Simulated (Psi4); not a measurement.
# revPBE/cc-pVDZ run of AlHBrF (SMILES [F][AlH][Br]), part 2 of 2

Psi4 1.11. The steps go on from the part before.

## (3) The triplet: energy and forces at U-revPBE/cc-pVDZ

run.py

```python
import psi4

psi4.set_memory(1600000000)
psi4.set_num_threads(1)
psi4.core.set_output_file('output.dat', False)

geom = psi4.geometry("""
0 3
F      0.779100    -0.805100     1.280100
Al     0.132300     0.076200     0.056400
Br    -1.566600    -0.822700    -1.088000
H      0.710500     1.491300    -0.268800
symmetry c1
""")

psi4.set_options({
    'reference': 'uks',
    'puream': True,
    'e_convergence': 1e-09,
    'd_convergence': 1e-08,
    'scf_type': 'pk',
    'dft_radial_points': 99,
    'dft_spherical_points': 590,
    'maxiter': 200,
})

E, wfn = psi4.gradient('revpbe/cc-pVDZ', return_wfn=True)
psi4.oeprop(wfn, 'QUADRUPOLE', 'WIBERG_LOWDIN_INDICES', 'MAYER_INDICES', title='REVPBE')
print('gradient / Eh bohr^-1')
print(E.np.round(6))
print(f'energy = {wfn.energy():.10f} Eh')
for k, v in sorted(psi4.core.scalar_variables().items()):
    print(f'{k:45s} {v:18.10f}')
```

Command:

```bash
$ python run.py
```

output.dat:

```text
gradient() will perform analytic gradient computation.

   => Loading Basis Set <=

    Name: CC-PVDZ
    Role: ORBITAL
    Keyword: BASIS

         ---------------------------------------------------------
                                   SCF
                              UKS Reference
                        1 Threads,   1525 MiB Core
         ---------------------------------------------------------

  ==> Geometry <==

    Molecular point group: c1
    Full point group: C1

    Geometry (in Angstrom), charge = 0, multiplicity = 3:

       Center              X                  Y                   Z               Mass
    ------------   -----------------  -----------------  -----------------  -----------------
         F            1.609449688823    -0.196211587208     1.758968283147    18.998403162730
         AL           0.962649688823     0.685088412792     0.535268283147    26.981538530000
         BR          -0.736250311177    -0.213811587208    -0.609131716853    78.918337600000
         H            1.540849688823     2.100188412792     0.210068283147     1.007825032230

  Running in c1 symmetry.

  Rotational constants: A =      0.82627  B =      0.07795  C =      0.07123 [cm^-1]
  Rotational constants: A =  24770.90332  B =   2336.78690  C =   2135.34691 [MHz]
  Nuclear repulsion =  207.028600844508134

  Charge       = 0
  Multiplicity = 3
  Electrons    = 58
  Nalpha       = 30
  Nbeta        = 28

  ==> Algorithm <==

  SCF Algorithm Type is PK.
  DIIS enabled.
  MOM disabled.
  Fractional occupation disabled.
  Guess Type is SAD.
  Energy threshold   = 1.00e-09
  Density threshold  = 1.00e-08
  Integral threshold = 1.00e-12

  ==> Primary Basis <==

  Basis Set: CC-PVDZ
    Blend: CC-PVDZ
    Number of shells: 28
    Number of basis functions: 64
    Number of Cartesian functions: 68
    Spherical Harmonics?: true
    Max angular momentum: 2

  ==> DFT Potential <==

   => LibXC <=

    Version 7.1.2

   => Composite Functional: REVPBE <=

    revPBE GGA Exchange-Correlation Functional

    Deriv               =              1
    GGA                 =           TRUE
    Meta                =          FALSE

    Exchange Hybrid     =          FALSE
    MP2 Hybrid          =          FALSE

   => Exchange Functionals <=

    1.0000   XC_GGA_X_PBE_R

   => Correlation Functionals <=

    1.0000     XC_GGA_C_PBE

   => LibXC Density Thresholds  <==

    XC_GGA_C_PBE:  1.00E-12
    XC_GGA_X_PBE_R:  1.00E-15

   => Molecular Quadrature <=

    Radial Scheme          =       TREUTLER
    Pruning Scheme         =           NONE
    Nuclear Scheme         =       TREUTLER

    Blocking Scheme        =         OCTREE
    BS radius alpha        =              1
    Pruning alpha          =              1
    Radial Points          =             99
    Spherical Points       =            590
    Total Points           =         222120
    Total Blocks           =           1699
    Max Points             =            256
    Max Functions          =             64
    Weights Tolerance      =       1.00E-15

  ==> Integral Setup <==

  Using in-core PK algorithm.
   Calculation information:
      Number of atoms:                   4
      Number of AO shells:              28
      Number of primitives:            167
      Number of atomic orbitals:        68
      Number of basis functions:        64

      Integral cutoff                 1.00e-12
      Number of threads:                 1

  Performing in-core PK
  Using 4328480 doubles for integral storage.
  We computed 79173 shell quartets total.
  Whereas there are 82621 unique shell quartets.

  ==> DiskJK: Disk-Based J/K Matrices <==

    J tasked:                  Yes
    K tasked:                   No
    wK tasked:                  No
    Memory [MiB]:              798
    Schwarz Cutoff:          1E-12

  Cached 100.0% of DFT collocation blocks in 0.338 [GiB].

  Minimum eigenvalue in the overlap matrix is 2.1417461738E-02.
  Reciprocal condition number of the overlap matrix is 6.6762348769E-03.
    Using symmetric orthogonalization.

  ==> Pre-Iterations <==

  SCF Guess: Superposition of Atomic Densities via on-the-fly atomic UHF (no occupation information).

   -------------------------
    Irrep   Nso     Nmo
   -------------------------
     A         64      64
   -------------------------
    Total      64      64
   -------------------------

  ==> Iterations <==

                        Total Energy        Delta E     RMS |[F,P]|

   @UKS iter SAD: -2915.12306159562786   -2.91512e+03   0.00000e+00
   @UKS iter   1: -2916.39345723096494   -1.27040e+00   1.11197e-02 ADIIS/DIIS
   @UKS iter   2: -2915.27752259261933    1.11593e+00   2.65940e-02 ADIIS/DIIS
   @UKS iter   3: -2916.46244366898645   -1.18492e+00   5.81488e-03 ADIIS/DIIS
   @UKS iter   4: -2916.44923608171075    1.32076e-02   5.72148e-03 ADIIS/DIIS
   @UKS iter   5: -2916.55478581644911   -1.05550e-01   3.46537e-03 ADIIS/DIIS
   @UKS iter   6: -2916.57773812086953   -2.29523e-02   2.34955e-03 ADIIS/DIIS
   @UKS iter   7: -2916.60393311071493   -2.61950e-02   4.55405e-04 ADIIS/DIIS
   @UKS iter   8: -2916.60449308837951   -5.59978e-04   3.31828e-04 ADIIS/DIIS
   @UKS iter   9: -2916.60508821648591   -5.95128e-04   5.13043e-05 DIIS
   @UKS iter  10: -2916.60508567015449    2.54633e-06   4.21843e-05 DIIS
   @UKS iter  11: -2916.60509547325501   -9.80310e-06   2.21445e-05 DIIS
   @UKS iter  12: -2916.60509663308858   -1.15983e-06   1.45823e-05 DIIS
   @UKS iter  13: -2916.60509757658338   -9.43495e-07   4.78099e-06 DIIS
   @UKS iter  14: -2916.60509769865212   -1.22069e-07   9.56853e-07 DIIS
   @UKS iter  15: -2916.60509770049794   -1.84582e-09   4.95660e-07 DIIS
   @UKS iter  16: -2916.60509770149793   -9.99989e-10   1.27800e-07 DIIS
   @UKS iter  17: -2916.60509770157796   -8.00355e-11   2.35948e-08 DIIS
   @UKS iter  18: -2916.60509770158114   -3.18323e-12   1.67621e-08 DIIS
   @UKS iter  19: -2916.60509770157933    1.81899e-12   7.19267e-09 DIIS
  Energy and wave function converged.

  ==> Post-Iterations <==

   Electrons on quadrature grid:
      Nalpha   =   30.0000014790 ; deviation = 1.479e-06
      Nbeta    =   28.0000014372 ; deviation = 1.437e-06
      Ntotal   =   58.0000029163 ; deviation = 2.916e-06

   @Spin Contamination Metric:   2.500399192E-03
   @S^2 Expected:                2.000000000E+00
   @S^2 Observed:                2.002500399E+00
   @S   Expected:                1.000000000E+00
   @S   Observed:                1.000000000E+00

    Orbital Energies [Eh]
    ---------------------

    Alpha Occupied:

       1A   -481.120609     2A    -61.906968     3A    -55.813540
       4A    -55.810552     5A    -55.809108     6A    -55.444986
       7A    -24.257189     8A     -8.493018     9A     -6.367019
      10A     -6.358913    11A     -6.353065    12A     -3.978455
      13A     -2.577779    14A     -2.576040    15A     -2.574999
      16A     -2.564047    17A     -2.563027    18A     -2.558560
      19A     -2.552485    20A     -2.552023    21A     -1.052759
      22A     -0.768732    23A     -0.437669    24A     -0.378783
      25A     -0.374694    26A     -0.346164    27A     -0.343282
      28A     -0.330365    29A     -0.321160    30A     -0.093550

    Alpha Virtual:

      31A     -0.074462    32A     -0.004519    33A      0.068789
      34A      0.104176    35A      0.150030    36A      0.155912
      37A      0.190583    38A      0.200764    39A      0.251196
      40A      0.264893    41A      0.292620    42A      0.384967
      43A      0.460531    44A      0.463016    45A      0.478780
      46A      0.486350    47A      0.527251    48A      0.535580
      49A      0.579081    50A      0.622572    51A      0.765723
      52A      0.951916    53A      1.225896    54A      1.236601
      55A      1.259197    56A      1.285350    57A      1.429665
      58A      1.675050    59A      2.242398    60A      3.472523
      61A      3.477685    62A      3.490669    63A      3.516373
      64A      3.560723

    Beta Occupied:

       1A   -481.119457     2A    -61.906277     3A    -55.811416
       4A    -55.809920     5A    -55.808328     6A    -55.443147
       7A    -24.253766     8A     -8.491436     9A     -6.363854
      10A     -6.357890    11A     -6.351899    12A     -3.976044
      13A     -2.576264    14A     -2.574194    15A     -2.569117
      16A     -2.560603    17A     -2.560146    18A     -2.555542
      19A     -2.551423    20A     -2.550794    21A     -1.045255
      22A     -0.751490    23A     -0.413781    24A     -0.366418
      25A     -0.351874    26A     -0.335662    27A     -0.314691
      28A     -0.310071

    Beta Virtual:

      29A     -0.305999    30A     -0.034417    31A     -0.031023
      32A      0.012382    33A      0.087644    34A      0.122967
      35A      0.166072    36A      0.189483    37A      0.214804
      38A      0.237361    39A      0.287719    40A      0.289889
      41A      0.324207    42A      0.408277    43A      0.471646
      44A      0.485904    45A      0.505051    46A      0.507414
      47A      0.539953    48A      0.565565    49A      0.597581
      50A      0.643747    51A      0.799341    52A      0.970138
      53A      1.238904    54A      1.250033    55A      1.271192
      56A      1.348464    57A      1.471121    58A      1.729051
      59A      2.253276    60A      3.480478    61A      3.485971
      62A      3.499308    63A      3.523358    64A      3.569559

    Final Occupation by Irrep:
              A
    DOCC [    28 ]
    SOCC [     2 ]
    NA   [    30 ]
    NB   [    28 ]

  @UKS Final Energy: -2916.60509770157933

   => Energetics <=

    Nuclear Repulsion Energy =            207.0286008445081336
    One-Electron Energy =               -4469.6984487674089905
    Two-Electron Energy =                1466.5422106184514632
    DFT Exchange-Correlation Energy =    -120.4774603971298177
    Empirical Dispersion Energy =           0.0000000000000000
    VV10 Nonlocal Energy =                  0.0000000000000000
    Total Energy =                      -2916.6050977015793251

  UHF NO Occupations:
  HONO-2 :   28  A 1.9994667
  HONO-1 :   29  A 1.0000000
  HONO-0 :   30  A 1.0000000
  LUNO+0 :   31  A 0.0005333
  LUNO+1 :   32  A 0.0004691
  LUNO+2 :   33  A 0.0001209
  LUNO+3 :   34  A 0.0000790

Computation Completed

Properties will be evaluated at   0.000000,   0.000000,   0.000000 [a0]

Properties computed using the SCF density matrix

 Multipole Moments:

 ------------------------------------------------------------------------------------
     Multipole            Electronic (a.u.)      Nuclear  (a.u.)        Total (a.u.)
 ------------------------------------------------------------------------------------

 L = 1.  Multiply by 2.5417464519 to convert [e a0] to [Debye]
 Dipole X            :         -5.8311889            5.2375308           -0.5936581
 Dipole Y            :         -3.1377094            3.3203016            0.1825922
 Dipole Z            :         -3.8945940            3.1740982           -0.7204958
 Magnitude           :                                                    0.9512539

 ------------------------------------------------------------------------------------

	total time  =         35 seconds =       0.58 minutes

         ------------------------------------------------------------
                                   SCF GRAD
         ------------------------------------------------------------

  ==> Geometry <==

    Molecular point group: c1
    Full point group: C1

    Geometry (in Angstrom), charge = 0, multiplicity = 3:

       Center              X                  Y                   Z               Mass
    ------------   -----------------  -----------------  -----------------  -----------------
         F            1.609449688823    -0.196211587208     1.758968283147    18.998403162730
         AL           0.962649688823     0.685088412792     0.535268283147    26.981538530000
         BR          -0.736250311177    -0.213811587208    -0.609131716853    78.918337600000
         H            1.540849688823     2.100188412792     0.210068283147     1.007825032230

  Nuclear repulsion =  207.028600844508134

  ==> Basis Set <==

  Basis Set: CC-PVDZ
    Blend: CC-PVDZ
    Number of shells: 28
    Number of basis functions: 64
    Number of Cartesian functions: 68
    Spherical Harmonics?: true
    Max angular momentum: 2

  ==> DirectJKGrad: Integral-Direct SCF Gradients <==

    Gradient:                    1
    J tasked:                  Yes
    K tasked:                   No
    wK tasked:                  No
    Integrals threads:           1
    Schwarz Cutoff:          1E-12

  ==> DFT Potential <==

   => LibXC <=

    Version 7.1.2

   => Composite Functional: REVPBE <=

    revPBE GGA Exchange-Correlation Functional

    Deriv               =              1
    GGA                 =           TRUE
    Meta                =          FALSE

    Exchange Hybrid     =          FALSE
    MP2 Hybrid          =          FALSE

   => Exchange Functionals <=

    1.0000   XC_GGA_X_PBE_R

   => Correlation Functionals <=

    1.0000     XC_GGA_C_PBE

   => LibXC Density Thresholds  <==

    XC_GGA_C_PBE:  1.00E-12
    XC_GGA_X_PBE_R:  1.00E-15

   => Molecular Quadrature <=

    Radial Scheme          =       TREUTLER
    Pruning Scheme         =           NONE
    Nuclear Scheme         =       TREUTLER

    Blocking Scheme        =         OCTREE
    BS radius alpha        =              1
    Pruning alpha          =              1
    Radial Points          =             99
    Spherical Points       =            590
    Total Points           =         222120
    Total Blocks           =           1699
    Max Points             =            256
    Max Functions          =             64
    Weights Tolerance      =       1.00E-15

  -Total Gradient:
     Atom            X                  Y                   Z
    ------   -----------------  -----------------  -----------------
       1       -0.024094097371     0.028308487147    -0.042656397395
       2       -0.000268428993    -0.015880572542     0.009902712493
       3        0.029581467892     0.010497192059     0.023259345713
       4       -0.005241820917    -0.022850013223     0.009422862761

	total time  =         58 seconds =       0.97 minutes

Properties will be evaluated at   0.000000,   0.000000,   0.000000 [a0]

Properties computed using the REVPBE density matrix

 Multipole Moments:

 ------------------------------------------------------------------------------------
     Multipole            Electronic (a.u.)      Nuclear  (a.u.)        Total (a.u.)
 ------------------------------------------------------------------------------------

 L = 1.  Multiply by 2.5417464519 to convert [e a0] to [Debye]
 Dipole X            :         -5.8311889            5.2375308           -0.5936581
 Dipole Y            :         -3.1377094            3.3203016            0.1825922
 Dipole Z            :         -3.8945940            3.1740982           -0.7204958
 Magnitude           :                                                    0.9512539

 L = 2.  Multiply by 1.3450342976 to convert [e a0^2] to [Debye ang]
 Quadrupole XX       :       -231.0181163          202.5024385          -28.5156778
 Quadrupole XY       :        -49.1802949           51.6986703            2.5183754
 Quadrupole XZ       :       -172.6067186          172.1166750           -0.4900436
 Quadrupole YY       :        -69.9562455           44.4912568          -25.4649887
 Quadrupole YZ       :        -23.9168218           23.7853355           -0.1314863
 Quadrupole ZZ       :       -189.3191455          159.2729265          -30.0462190
 Traceless XX        :        -67.5869472           67.0802312           -0.5067160
 Traceless YY        :         93.4749236          -90.9309505            2.5439732
 Traceless ZZ        :        -25.8879764           23.8507192           -2.0372572

 ------------------------------------------------------------------------------------

  Mayer Bond Indices:

  Total Bond Index:
  Irrep: 1 Size: 4 x 4

                 1                   2                   3                   4

    1     0.00000000000000     1.07143030882753     0.09927705135440     0.00879070850642
    2     1.07143030882753     0.00000000000000     1.03498330853840     0.66411701553330
    3     0.09927705135440     1.03498330853840     0.00000000000000     0.23261490959009
    4     0.00879070850642     0.66411701553330     0.23261490959009     0.00000000000000

  Alpha Contribution:
  Irrep: 1 Size: 4 x 4

                 1                   2                   3                   4

    1     0.00000000000000     0.49208283764087     0.00653983556475     0.00388642716684
    2     0.49208283764087     0.00000000000000     0.45370890662373     0.46586781017411
    3     0.00653983556475     0.45370890662373     0.00000000000000     0.00774964507986
    4     0.00388642716684     0.46586781017411     0.00774964507986     0.00000000000000

  Beta Contribution:
  Irrep: 1 Size: 4 x 4

                 1                   2                   3                   4

    1     0.00000000000000     0.57934747118665     0.09273721578965     0.00490428133958
    2     0.57934747118665     0.00000000000000     0.58127440191466     0.19824920535920
    3     0.09273721578965     0.58127440191466     0.00000000000000     0.22486526451023
    4     0.00490428133958     0.19824920535920     0.22486526451023     0.00000000000000

  Atomic Valences:

 #  #
 Irrep: 1
      1:    1.179498068688343
      2:    2.770530632899225
      3:    1.366875269482883
      4:    0.905522633629805

  Wiberg Bond Indices using Orthogonal Lowdin Orbitals:

  Total Bond Index:
  Irrep: 1 Size: 4 x 4

                 1                   2                   3                   4

    1     0.00000000000000     1.51980530303827     0.11192157399324     0.02873992175855
    2     1.51980530303827     0.00000000000000     1.54452161212036     0.73084979022864
    3     0.11192157399324     1.54452161212036     0.00000000000000     0.21709253506171
    4     0.02873992175855     0.73084979022864     0.21709253506171     0.00000000000000

  Alpha Contribution:
  Irrep: 1 Size: 4 x 4

                 1                   2                   3                   4

    1     0.00000000000000     0.72938408666508     0.01397541130320     0.00809621439998
    2     0.72938408666508     0.00000000000000     0.72651240425028     0.50925743165007
    3     0.01397541130320     0.72651240425028     0.00000000000000     0.01178906021963
    4     0.00809621439998     0.50925743165007     0.01178906021963     0.00000000000000

  Beta Contribution:
  Irrep: 1 Size: 4 x 4

                 1                   2                   3                   4

    1     0.00000000000000     0.79042121637319     0.09794616269004     0.02064370735857
    2     0.79042121637319     0.00000000000000     0.81800920787008     0.22159235857856
    3     0.09794616269004     0.81800920787008     0.00000000000000     0.20530347484209
    4     0.02064370735857     0.22159235857856     0.20530347484209     0.00000000000000

  Atomic Valences:

 #  #
 Irrep: 1
      1:    1.660466798790059
      2:    3.795176705387269
      3:    1.873535721175317
      4:    0.976682247048907
```

Standard output:

```text
gradient / Eh bohr^-1
[[-0.024094  0.028308 -0.042656]
 [-0.000268 -0.015881  0.009903]
 [ 0.029581  0.010497  0.023259]
 [-0.005242 -0.02285   0.009423]]
energy = -2916.6050977016 Eh
CURRENT ENERGY                                  -2916.6050977016
CURRENT REFERENCE ENERGY                        -2916.6050977016
DD SOLVATION ENERGY                                 0.0000000000
DFT FUNCTIONAL TOTAL ENERGY                     -2916.6050977016
DFT TOTAL ENERGY                                -2916.6050977016
DFT VV10 ENERGY                                     0.0000000000
DFT XC ENERGY                                    -120.4774603971
GRID ELECTRONS ALPHA                               30.0000014790
GRID ELECTRONS BETA                                28.0000014372
GRID ELECTRONS TOTAL                               58.0000029163
NUCLEAR REPULSION ENERGY                          207.0286008445
ONE-ELECTRON ENERGY                             -4469.6984487674
PCM POLARIZATION ENERGY                             0.0000000000
PE ENERGY                                           0.0000000000
SCF ITERATION ENERGY                            -2916.6050977016
SCF ITERATIONS                                     19.0000000000
SCF TOTAL ENERGY                                -2916.6050977016
TWO-ELECTRON ENERGY                              1466.5422106185
XC GRID RADIAL POINTS                              99.0000000000
XC GRID SPHERICAL POINTS                          590.0000000000
XC GRID TOTAL POINTS                           222120.0000000000
```

Run time: 94 s. Hardware: 1 thread of Intel Xeon Platinum 8259CL at 2.50GHz (Skylake/Cascade Lake), shared host; peak memory 0.82 GiB.

## (4) Results

The summary covers parts 1 to 2.

At revPBE/cc-pVDZ:

| quantity | value |
| --- | --- |
| singlet: total energy | -2916.81429 Eh |
| singlet: dipole moment | 1.09 D |
| singlet: HOMO energy | -7.42 eV |
| singlet: LUMO energy | -1.91 eV |
| singlet: HOMO–LUMO gap | 5.52 eV |
| triplet: total energy | -2916.60510 Eh |
| triplet: dipole moment | 2.42 D |
| triplet: HOMO energy (highest over α and β) | -2.55 eV |
| triplet: ⟨S²⟩ | 2.002 |
| triplet: largest force on an atom | 2.910 eV/Å |
| vertical energy of the triplet above the singlet | 5.692 eV |

What this shows: At this shape the triplet lies 5.69 eV (549 kJ/mol) above the singlet.
